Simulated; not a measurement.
# C(100)-2x1, underside capped with H: molecular dynamics, part 2 of 3

The plan is to see how the atoms of the slab or sheet move when hot. The start is relaxed first. Runs: 300 steps of 0.75 fs under a Nosé-Hoover thermostat at 900 K; 300 steps of 0.5 fs under a Langevin thermostat at 1350 K. The slab cell is 2×4.

DFT PBE, plane waves, PAW, scalar-relativistic, no spin polarisation. The steps go on from the part before.

**4. Run 1**

300 steps of 0.75 fs under a Nosé-Hoover thermostat at 900 K, from the relaxed start.

File input.yaml:

```yaml
accuracy: low
crystal:
  lattice:
    - [5.048742, 0.0, 0.0]
    - [0.0, 10.097485, 0.0]
    - [0.0, 0.0, 16.1647]
  atoms:
    - { symbol: H, position: [0.4277868, 0.0, 0.0618632] }
    - { symbol: H, position: [0.0722132, 0.0, 0.0618632] }
    - { symbol: H, position: [0.9277868, 0.0, 0.0618632] }
    - { symbol: H, position: [0.5722132, 0.0, 0.0618632] }
    - { symbol: H, position: [0.4277868, 0.25, 0.0618632] }
    - { symbol: H, position: [0.0722132, 0.25, 0.0618632] }
    - { symbol: H, position: [0.9277868, 0.25, 0.0618632] }
    - { symbol: H, position: [0.5722132, 0.25, 0.0618632] }
    - { symbol: H, position: [0.4277868, 0.5, 0.0618632] }
    - { symbol: H, position: [0.0722132, 0.5, 0.0618632] }
    - { symbol: H, position: [0.9277868, 0.5, 0.0618632] }
    - { symbol: H, position: [0.5722132, 0.5, 0.0618632] }
    - { symbol: H, position: [0.4277868, 0.75, 0.0618632] }
    - { symbol: H, position: [0.0722132, 0.75, 0.0618632] }
    - { symbol: H, position: [0.9277868, 0.75, 0.0618632] }
    - { symbol: H, position: [0.5722132, 0.75, 0.0618632] }
    - { symbol: C, position: [0.25, 0.0, 0.1011278] }
    - { symbol: C, position: [0.75, 0.0, 0.1011278] }
    - { symbol: C, position: [0.25, 0.25, 0.1011278] }
    - { symbol: C, position: [0.75, 0.25, 0.1011278] }
    - { symbol: C, position: [0.25, 0.5, 0.1011278] }
    - { symbol: C, position: [0.75, 0.5, 0.1011278] }
    - { symbol: C, position: [0.25, 0.75, 0.1011278] }
    - { symbol: C, position: [0.75, 0.75, 0.1011278] }
    - { symbol: C, position: [0.25, 0.125, 0.1563407] }
    - { symbol: C, position: [0.75, 0.125, 0.1563407] }
    - { symbol: C, position: [0.25, 0.375, 0.1563407] }
    - { symbol: C, position: [0.75, 0.375, 0.1563407] }
    - { symbol: C, position: [0.25, 0.625, 0.1563407] }
    - { symbol: C, position: [0.75, 0.625, 0.1563407] }
    - { symbol: C, position: [0.25, 0.875, 0.1563407] }
    - { symbol: C, position: [0.75, 0.875, 0.1563407] }
    - { symbol: C, position: [0.0, 0.12490293, 0.20607768] }
    - { symbol: C, position: [0.5, 0.12490293, 0.20607768] }
    - { symbol: C, position: [0.0, 0.37492658, 0.21779513] }
    - { symbol: C, position: [0.5, 0.37492658, 0.21779513] }
    - { symbol: C, position: [0.0, 0.62490293, 0.20607768] }
    - { symbol: C, position: [0.5, 0.62490293, 0.20607768] }
    - { symbol: C, position: [0.0, 0.87492658, 0.21779513] }
    - { symbol: C, position: [0.5, 0.87492658, 0.21779513] }
    - { symbol: C, position: [0.0, 0.00831471, 0.26983005] }
    - { symbol: C, position: [0.5, 0.00831471, 0.26983005] }
    - { symbol: C, position: [0.0, 0.24146389, 0.26981073] }
    - { symbol: C, position: [0.5, 0.24146389, 0.26981073] }
    - { symbol: C, position: [0.0, 0.50831471, 0.26983005] }
    - { symbol: C, position: [0.5, 0.50831471, 0.26983005] }
    - { symbol: C, position: [0.0, 0.74146389, 0.26981073] }
    - { symbol: C, position: [0.5, 0.74146389, 0.26981073] }
    - { symbol: C, position: [0.25, 0.05627972, 0.31198843] }
    - { symbol: C, position: [0.75, 0.05627972, 0.31198843] }
    - { symbol: C, position: [0.25, 0.19336532, 0.3119414] }
    - { symbol: C, position: [0.75, 0.19336532, 0.3119414] }
    - { symbol: C, position: [0.25, 0.55627972, 0.31198843] }
    - { symbol: C, position: [0.75, 0.55627972, 0.31198843] }
    - { symbol: C, position: [0.25, 0.69336532, 0.3119414] }
    - { symbol: C, position: [0.75, 0.69336532, 0.3119414] }
basis:
  ecutwfc: 420.0
kpoints:
  mp_grid: { grid: [2, 1, 1] }
hamiltonian:
  xc: pbe
  pseudopotentials: { kind: paw, paw: { folder: soft_1 } }
scf:
  occupations: { method: fermi_dirac, width: 0.02 }
  lower_state_search: "off"
md:
  timestep: 0.75
  n_steps: 300
  ensemble: nvt_nose_hoover
  temperature: 900.0
  initial_velocities: maxwell_boltzmann
  seed: 292455
  nose_hoover: { tau: 200.0, chain_length: 1 }
  constraints:
    - { sites: [0, 1, 2, 3, 4, 5, 6, 7, 8, 9, 10, 11, 12, 13, 14, 15, 16, 17, 18, 19, 20, 21, 22, 23, 24, 25, 26, 27, 28, 29, 30, 31] }
```

On the command line:

```console
dft run input.yaml --threads 2 --pin off --max-ram 5120MiB --backend cpu --events-out ev --progress --plain --runs-dir out
```

The program printed, shortened:

```text
Warning: md: disabling space-group detection — thermal motion breaks the input geometry's symmetry, so no spatial operation reduces the k-mesh or symmetrises the density; time reversal is kept, so that k and −k are solved as one point where they differ and the mesh holds both, and exact [...]
Warning: RAYON_NUM_THREADS=2 ignored (pool sized by the plan → 2); use --threads N
[...]
Pseudopotentials: kind: paw
Pseudopotential: H, paw, valence charge 1, recommended cutoff 420 eV (normal), <dir>
Pseudopotential: C, paw, valence charge 4, recommended cutoff 420 eV (normal), <dir>
Functional definition: PBE
[...]
Symmetry: 1 space group operations
k-points: 2
[...]
SCF iter   1: F=—  HF=-10270.466497 eV  |F-HF|=—  |Δ(HF+E_count)|=         —  Δρ=9.11e-2  dr2=6.38e1  ethr=3.10e-3  ⟨swp⟩=7.5  Hψ=1576  notcnv=0  defer=61
[...]
md step     0: t =     0.00 fs  T =   900.0 K  F+E_penalty+E_count = -10246.70837446 eV  E_kin = 2.792016 eV  conserved = -10243.91635848 eV  (12 SCF iters)
[...]
md step     2: t =     1.50 fs  T =   834.9 K  F+E_penalty+E_count = -10246.50524470 eV  E_kin = 2.589985 eV  conserved = -10243.91526220 eV  (9 SCF iters)
[...]
md step     3: t =     2.25 fs  T =   759.4 K  F+E_penalty+E_count = -10246.26945159 eV  E_kin = 2.355715 eV  conserved = -10243.91374544 eV  (9 SCF iters)
```

**5. The output, continued: dynamics from the start**

The log, continued, shortened:

```text
md step     4: t =     3.00 fs  T =   664.7 K  F+E_penalty+E_count = -10245.97369460 eV  E_kin = 2.061973 eV  conserved = -10243.91174668 eV  (9 SCF iters)
[...]
md step    18: t =    13.50 fs  T =   400.3 K  F+E_penalty+E_count = -10245.15117129 eV  E_kin = 1.241926 eV  conserved = -10243.91099224 eV  (3 SCF iters)
[...]
  atom   5  H     -8.96499693     0.07555612     0.05037786
  atom   6  H      8.95216008     0.02694585     0.05625461
  atom   7  H     -8.96373165     0.01298828     0.03606280
  atom   8  H      8.95040979     0.08886041     0.06319790
  atom   9  H     -8.95094982    -0.09946210     0.03904203
[...]
--- MD trajectory: 300 steps, t = 0.0 → 225.0 fs ---
  final state: T = 553.7 K   F+E_penalty+E_count = -10244.66465269 eV   E_kin = 1.717772 eV
  conserved energy: peak-to-peak 1.208e-2 eV (2.158e-4 eV/atom) over 225.0 fs
```

Run time: 10 min. Hardware: 2 threads of AMD EPYC 9R45 (Zen 5), shared host; peak memory 1.6 GiB.

**6. The trajectory**

One step in 16; energies are changes from step 0; msd is the mean square displacement from the start, of the atoms that may move:

| time (fs) | T (K) | potential energy change (meV/atom) | conserved energy change (meV/atom) | msd C (Å²) |
| --- | --- | --- | --- | --- |
| 0.0 | 900 | 0.0 | 0.00 | 0.000 |
| 12.0 | 349 | 30.7 | 0.11 | 0.007 |
| 24.0 | 517 | 21.5 | 0.10 | 0.005 |
| 36.0 | 503 | 22.5 | 0.10 | 0.005 |
| 48.0 | 456 | 25.4 | 0.11 | 0.006 |
| 60.0 | 464 | 25.4 | 0.12 | 0.005 |
| 72.0 | 382 | 30.4 | 0.14 | 0.006 |
| 84.0 | 440 | 27.8 | 0.15 | 0.005 |
| 96.0 | 358 | 33.1 | 0.18 | 0.006 |
| 108.0 | 419 | 30.5 | 0.15 | 0.005 |
| 120.0 | 468 | 28.7 | 0.17 | 0.004 |
| 132.0 | 371 | 35.2 | 0.17 | 0.008 |
| 144.0 | 489 | 29.6 | 0.14 | 0.008 |
| 156.0 | 445 | 33.3 | 0.17 | 0.006 |
| 168.0 | 566 | 28.0 | 0.12 | 0.006 |
| 180.0 | 637 | 25.4 | 0.12 | 0.005 |
| 192.0 | 527 | 33.2 | 0.14 | 0.007 |
| 204.0 | 585 | 31.7 | 0.15 | 0.007 |
| 216.0 | 638 | 30.6 | 0.12 | 0.009 |
| 225.0 | 554 | 36.5 | 0.14 | 0.010 |

time (fs), T (K) and a bar:
```
      0.0        900 ##############################
      9.8        258 
     19.5        382 ######
     29.2        489 ###########
     39.0        488 ###########
     48.8        484 ###########
     58.5        417 #######
     68.2        385 ######
     78.0        506 ############
     87.8        557 ##############
     97.5        386 ######
    107.2        413 #######
    117.8        511 ############
    127.5        565 ##############
    137.2        430 ########
    147.0        515 ############
    156.8        428 ########
    166.5        648 ##################
    176.2        516 ############
    186.0        581 ###############
    195.8        510 ############
    205.5        552 ##############
    215.2        667 ###################
    225.0        554 ##############
```

Maxima of the velocity power spectrum (cm⁻¹, relative height; resolution about 300 cm⁻¹): 630 (100), 1000 (78), 1300 (93).

**7. Frames from the trajectory**

Extended XYZ, with forces in eV/Å:

```xyz
56
Lattice="5.049 0.000 0.000 0.000 10.097 0.000 0.000 0.000 16.165" Properties=species:S:1:pos:R:3:forces:R:3 pbc="T T T" time_fs=112.5 T=563 dE=1.2747
H     2.160    0.000    1.000   -8.976   -0.001    0.050
H     0.365    0.000    1.000    8.967   -0.094    0.072
H     4.684    0.000    1.000   -8.944   -0.122    0.094
H     2.889    0.000    1.000    8.958   -0.003    0.054
H     2.160    2.524    1.000   -8.983    0.096    0.052
H     0.365    2.524    1.000    8.974    0.052    0.103
H     4.684    2.524    1.000   -8.971    0.053    0.088
H     2.889    2.524    1.000    8.976    0.103    0.069
H     2.160    5.049    1.000   -8.980   -0.060    0.050
H     0.365    5.049    1.000    8.982   -0.054    0.084
H     4.684    5.049    1.000   -8.971   -0.049    0.090
H     2.889    5.049    1.000    8.995   -0.078    0.034
H     2.160    7.573    1.000   -8.980    0.041    0.083
H     0.365    7.573    1.000    8.976    0.062    0.067
H     4.684    7.573    1.000   -8.993    0.043    0.045
H     2.889    7.573    1.000    8.967    0.078    0.099
C     1.262    0.000    1.635    0.192   -0.217    1.011
C     3.787    0.000    1.635   -0.261   -0.149    1.081
C     1.262    2.524    1.635    0.346    0.166    1.011
C     3.787    2.524    1.635   -0.216    0.129    1.055
C     1.262    5.049    1.635    0.293   -0.297    0.664
C     3.787    5.049    1.635   -0.359   -0.206    0.738
C     1.262    7.573    1.635   -0.041    0.350    0.904
C     3.787    7.573    1.635    0.169    0.245    0.932
C     1.262    1.262    2.527    0.622    0.127   -3.541
C     3.787    1.262    2.527    0.066    0.182   -3.319
C     1.262    3.787    2.527   -0.414    0.436    1.008
C     3.787    3.787    2.527   -0.669    0.445    1.004
C     1.262    6.311    2.527    0.775   -0.271   -4.866
C     3.787    6.311    2.527    0.102   -0.248   -4.184
C     1.262    8.835    2.527    0.031    0.113    1.052
C     3.787    8.835    2.527    0.033   -0.162    1.141
C     0.019    1.293    3.317   -0.247   -0.969    0.142
C     2.526    1.229    3.361    0.076    0.491   -1.152
C    -0.030    3.821    3.472    0.998   -0.755    1.684
C     2.491    3.809    3.538    0.699   -0.558    0.001
C     0.031    6.284    3.270   -1.495    0.575    2.258
C     2.514    6.316    3.310    0.142   -0.120    1.376
C    -0.009    8.881    3.498    1.009   -2.059   -0.698
C     2.538    8.798    3.557   -0.567    0.572   -1.083
C     0.059    0.070    4.319   -1.593    0.817    0.432
C     2.589    0.012    4.347   -2.032    1.731    0.864
C    -0.009    2.499    4.338    1.068   -2.267    0.350
C     2.494    2.452    4.401    2.153   -0.783   -0.802
C     0.025    5.134    4.407   -0.493   -0.385   -2.541
C     2.533    5.171    4.375    0.074   -1.165   -0.758
C    -0.004    7.477    4.277   -0.854    0.520    1.126
C     2.470    7.487    4.412    0.873    0.066   -1.591
C     1.269    0.482    5.067    1.368    2.524   -0.342
C     3.826    0.506    5.014    0.701    1.636    0.358
C     1.289    1.941    5.029   -1.782   -1.702    0.495
C     3.828    1.920    4.992   -1.467   -0.296    0.712
C     1.279    5.614    5.061   -0.778   -0.445    0.206
C     3.821    5.615    5.026   -1.079    0.922    0.444
C     1.189    6.971    5.029    1.679    1.514    0.310
C     3.766    7.005    4.945    0.881   -0.573    1.384
56
Lattice="5.049 0.000 0.000 0.000 10.097 0.000 0.000 0.000 16.165" Properties=species:S:1:pos:R:3:forces:R:3 pbc="T T T" time_fs=225.0 T=554 dE=2.0437
H     2.160    0.000    1.000   -8.980   -0.038    0.094
H     0.365    0.000    1.000    8.962   -0.072    0.064
H     4.684    0.000    1.000   -8.952   -0.084    0.089
H     2.889    0.000    1.000    8.963   -0.039    0.078
H     2.160    2.524    1.000   -8.965    0.076    0.050
H     0.365    2.524    1.000    8.952    0.027    0.056
H     4.684    2.524    1.000   -8.964    0.013    0.036
H     2.889    2.524    1.000    8.950    0.089    0.063
H     2.160    5.049    1.000   -8.951   -0.100    0.039
H     0.365    5.049    1.000    8.941   -0.111    0.079
H     4.684    5.049    1.000   -8.917   -0.144    0.078
H     2.889    5.049    1.000    8.943   -0.066    0.056
H     2.160    7.573    1.000   -8.979    0.019    0.039
H     0.365    7.573    1.000    8.930    0.039    0.100
H     4.684    7.573    1.000   -8.917    0.072    0.097
H     2.889    7.573    1.000    8.936   -0.015    0.073
C     1.262    0.000    1.635    0.034   -0.284    1.229
C     3.787    0.000    1.635   -0.141   -0.250    1.288
C     1.262    2.524    1.635    0.043    0.337    0.781
C     3.787    2.524    1.635    0.080    0.313    0.833
C     1.262    5.049    1.635    0.232   -0.138    1.260
C     3.787    5.049    1.635   -0.217   -0.109    1.332
C     1.262    7.573    1.635    0.453    0.130    1.507
C     3.787    7.573    1.635   -0.316    0.098    1.596
C     1.262    1.262    2.527    0.331    0.182   -3.588
C     3.787    1.262    2.527    0.042    0.192   -3.127
C     1.262    3.787    2.527   -0.038   -0.784    1.834
C     3.787    3.787    2.527    0.085   -0.897    1.879
C     1.262    6.311    2.527   -0.653   -0.963   -1.908
C     3.787    6.311    2.527   -1.004   -1.081   -1.802
C     1.262    8.835    2.527    0.506   -0.252    1.685
C     3.787    8.835    2.527    0.390   -0.165    1.980
C     0.017    1.301    3.305   -0.498   -1.904    1.884
C     2.518    1.277    3.324    0.161   -1.683    1.803
C     0.009    3.763    3.550    0.074    0.415    0.036
C     2.518    3.675    3.549    0.352    2.687    0.479
C    -0.026    6.253    3.378    2.113    1.661   -1.774
C     2.483    6.238    3.413    0.988    1.572   -1.647
C     0.033    8.796    3.497   -0.634    0.768    0.022
C     2.559    8.833    3.643   -1.120   -0.222   -1.585
C     0.034    0.010    4.359    0.426    1.525   -0.068
C     2.540    0.056    4.526    1.118   -0.845   -2.973
C    -0.012    2.411    4.412   -0.031   -0.250   -0.409
C     2.495    2.368    4.397    0.448    0.049    0.343
C     0.054    5.106    4.419   -0.933    0.334   -0.821
C     2.577    5.039    4.495   -1.253    1.718   -1.385
C    -0.012    7.498    4.354    1.225   -1.176   -0.017
C     2.498    7.497    4.464    0.477   -0.891   -1.530
C     1.282    0.533    5.134   -0.880   -1.417   -0.894
C     3.877    0.486    5.064   -2.640    2.425    0.340
C     1.226    1.877    5.138    0.697    2.485   -1.112
C     3.772    1.926    5.095    1.242   -1.324   -0.505
C     1.275    5.581    5.132    0.565    1.762   -0.210
C     3.858    5.645    5.065   -1.308   -2.195    0.784
C     1.242    7.044    5.151   -0.054   -2.382   -0.677
C     3.797    6.991    4.969   -0.311    0.894    2.046
```

Reading of run 1. Against a set 900 K the second half averages 532 K with a spread of 80 K (in equilibrium 24 atoms would scatter by about 150 K, over a far longer run); 30 meV/atom has gone into potential energy, and a thermostat that acts over some 200 fs has not made it up in 225 fs. The conserved energy strays from its start by at most 0.22 meV/atom, 0.8 % of the mean kinetic energy, which is good for a step of 0.75 fs. The farthest move is 0.21 Å, against a mean nearest distance of 1.5 Å at the start: no atom has changed site so far.

**8. Run 2**

300 steps of 0.5 fs under a Langevin thermostat at 1350 K, starting from the last frame of an earlier run, with new velocities.

File input.yaml:

```yaml
accuracy: low
crystal:
  lattice:
    - [5.048742, 0.0, 0.0]
    - [0.0, 10.097485, 0.0]
    - [0.0, 0.0, 16.1647]
  atoms:
    - { symbol: H, position: [0.4277868, 0.0, 0.0618632] }
    - { symbol: H, position: [0.0722132, 0.0, 0.0618632] }
    - { symbol: H, position: [0.9277868, 0.0, 0.0618632] }
    - { symbol: H, position: [0.5722132, 0.0, 0.0618632] }
    - { symbol: H, position: [0.4277868, 0.25, 0.0618632] }
    - { symbol: H, position: [0.0722132, 0.25, 0.0618632] }
    - { symbol: H, position: [0.9277868, 0.25, 0.0618632] }
    - { symbol: H, position: [0.5722132, 0.25, 0.0618632] }
    - { symbol: H, position: [0.4277868, 0.5, 0.0618632] }
    - { symbol: H, position: [0.0722132, 0.5, 0.0618632] }
    - { symbol: H, position: [0.9277868, 0.5, 0.0618632] }
    - { symbol: H, position: [0.5722132, 0.5, 0.0618632] }
    - { symbol: H, position: [0.4277868, 0.75, 0.0618632] }
    - { symbol: H, position: [0.0722132, 0.75, 0.0618632] }
    - { symbol: H, position: [0.9277868, 0.75, 0.0618632] }
    - { symbol: H, position: [0.5722132, 0.75, 0.0618632] }
    - { symbol: C, position: [0.25, 0.0, 0.1011278] }
    - { symbol: C, position: [0.75, 0.0, 0.1011278] }
    - { symbol: C, position: [0.25, 0.25, 0.1011278] }
    - { symbol: C, position: [0.75, 0.25, 0.1011278] }
    - { symbol: C, position: [0.25, 0.5, 0.1011278] }
    - { symbol: C, position: [0.75, 0.5, 0.1011278] }
    - { symbol: C, position: [0.25, 0.75, 0.1011278] }
    - { symbol: C, position: [0.75, 0.75, 0.1011278] }
    - { symbol: C, position: [0.25, 0.125, 0.1563407] }
    - { symbol: C, position: [0.75, 0.125, 0.1563407] }
    - { symbol: C, position: [0.25, 0.375, 0.1563407] }
    - { symbol: C, position: [0.75, 0.375, 0.1563407] }
    - { symbol: C, position: [0.25, 0.625, 0.1563407] }
    - { symbol: C, position: [0.75, 0.625, 0.1563407] }
    - { symbol: C, position: [0.25, 0.875, 0.1563407] }
    - { symbol: C, position: [0.75, 0.875, 0.1563407] }
    - { symbol: C, position: [0.00332223, 0.12886454, 0.20447189] }
    - { symbol: C, position: [0.49873309, 0.12644208, 0.20564503] }
    - { symbol: C, position: [0.001738, 0.37270226, 0.21964436] }
    - { symbol: C, position: [0.49871158, 0.36395698, 0.21954045] }
    - { symbol: C, position: [-0.00510409, 0.6193037, 0.20898401] }
    - { symbol: C, position: [0.49175495, 0.61777841, 0.21111655] }
    - { symbol: C, position: [0.0064363, 0.87109348, 0.21632482] }
    - { symbol: C, position: [0.50684343, 0.87479465, 0.2253473] }
    - { symbol: C, position: [0.00672258, 0.00098189, 0.26963487] }
    - { symbol: C, position: [0.50305619, 0.00550755, 0.27998258] }
    - { symbol: C, position: [-0.00244654, 0.23877456, 0.2729216] }
    - { symbol: C, position: [0.49428568, 0.23453186, 0.27201645] }
    - { symbol: C, position: [0.01077264, 0.50561936, 0.27337147] }
    - { symbol: C, position: [0.51035367, 0.49904754, 0.2780627] }
    - { symbol: C, position: [-0.00236399, 0.74255008, 0.26932746] }
    - { symbol: C, position: [0.49484404, 0.74247676, 0.27618471] }
    - { symbol: C, position: [0.25384545, 0.05280648, 0.31761003] }
    - { symbol: C, position: [0.76800722, 0.04817209, 0.3132461] }
    - { symbol: C, position: [0.24274378, 0.18588873, 0.31786057] }
    - { symbol: C, position: [0.74708309, 0.1907294, 0.31516672] }
    - { symbol: C, position: [0.25263723, 0.55270448, 0.31748755] }
    - { symbol: C, position: [0.76406722, 0.55910022, 0.31332451] }
    - { symbol: C, position: [0.24605223, 0.69761274, 0.31865539] }
    - { symbol: C, position: [0.75198226, 0.69235434, 0.30741738] }
basis:
  ecutwfc: 420.0
kpoints:
  mp_grid: { grid: [2, 1, 1] }
hamiltonian:
  xc: pbe
  pseudopotentials: { kind: paw, paw: { folder: soft_1 } }
scf:
  occupations: { method: fermi_dirac, width: 0.02 }
  lower_state_search: "off"
md:
  timestep: 0.5
  n_steps: 300
  ensemble: nvt_langevin
  temperature: 1350.0
  initial_velocities: maxwell_boltzmann
  seed: 311365
  friction: 0.05
  constraints:
    - { sites: [0, 1, 2, 3, 4, 5, 6, 7, 8, 9, 10, 11, 12, 13, 14, 15, 16, 17, 18, 19, 20, 21, 22, 23, 24, 25, 26, 27, 28, 29, 30, 31] }
```

On the command line:

```console
dft run input.yaml --threads 2 --pin off --max-ram 5120MiB --backend cpu --events-out ev --progress --plain --runs-dir out
```

The program printed, shortened:

```text
Warning: md: disabling space-group detection — thermal motion breaks the input geometry's symmetry, so no spatial operation reduces the k-mesh or symmetrises the density; time reversal is kept, so that k and −k are solved as one point where they differ and the mesh holds both, and exact [...]
Warning: RAYON_NUM_THREADS=2 ignored (pool sized by the plan → 2); use --threads N
[...]
[... 4 set-up lines as earlier in the session ...]
[...]
Bands: 144, of which v1, the nominal top of the filled ones, is band 88 counted from 1 (87 counted from 0)
[... 1 set-up line as earlier in the session ...]
k-points: 2
[...]
SCF iter   1: F=—  HF=-10267.806121 eV  |F-HF|=—  |Δ(HF+E_count)|=         —  Δρ=9.01e-2  dr2=6.24e1  ethr=3.10e-3  ⟨swp⟩=7.5  Hψ=1519  notcnv=0  defer=80
[...]
md step     0: t =     0.00 fs  T =  1350.0 K  F+E_penalty+E_count = -10244.66465252 eV  E_kin = 4.188024 eV  (13 SCF iters)
[...]
md step     1: t =     0.50 fs  T =  1308.9 K  F+E_penalty+E_count = -10244.75825012 eV  E_kin = 4.060377 eV  (8 SCF iters)
[...]
SCF iter   1: F=—  HF=-10244.802862 eV  |F-HF|=—  |Δ(HF+E_count)|=         —  Δρ=1.41e-3  dr2=1.11e-2  ethr=6.26e-6  ⟨swp⟩=5.0  Hψ=1394  notcnv=0
```

**9. The log goes on: dynamics from the last frame of the run before**

The log, continued, shortened:

```text
[...]
SCF iter   2: F=—  HF=-10244.800167 eV  |F-HF|=—  |Δ(HF+E_count)|=   2.69e-3  Δρ=7.00e-4  dr2=3.13e-3  ethr=6.26e-6  ⟨swp⟩=2.0  Hψ=442  notcnv=0
SCF iter   3: F=—  HF=-10244.800092 eV  |F-HF|=—  |Δ(HF+E_count)|=   7.50e-5  Δρ=5.58e-4  dr2=4.08e-3  ethr=1.78e-6  ⟨swp⟩=2.0  Hψ=428  notcnv=0
[...]
md step     2: t =     1.00 fs  T =  1469.4 K  F+E_penalty+E_count = -10244.79982180 eV  E_kin = 4.558380 eV  (8 SCF iters)
[...]
  atom   3  H     -8.94965421    -0.14216082     0.00057151
  atom   4  H      8.97379501    -0.06206892     0.07121311
  atom   5  H     -8.95762614     0.09542982     0.06351454
  atom   6  H      8.98743211     0.00283415     0.05326193
  atom   7  H     -8.96486456     0.07321563     0.11246108
  atom   8  H      8.99393931     0.07956375     0.03885382
[...]
--- MD trajectory: 300 steps, t = 0.0 → 150.0 fs ---
  final state: T = 1267.2 K   F+E_penalty+E_count = -10243.09062272 eV   E_kin = 3.931159 eV
```

Wall time 14 min (2 threads of AMD EPYC 9R45 (Zen 5), shared host); peak memory 1.6 GiB.

[end of part 2 of 3]
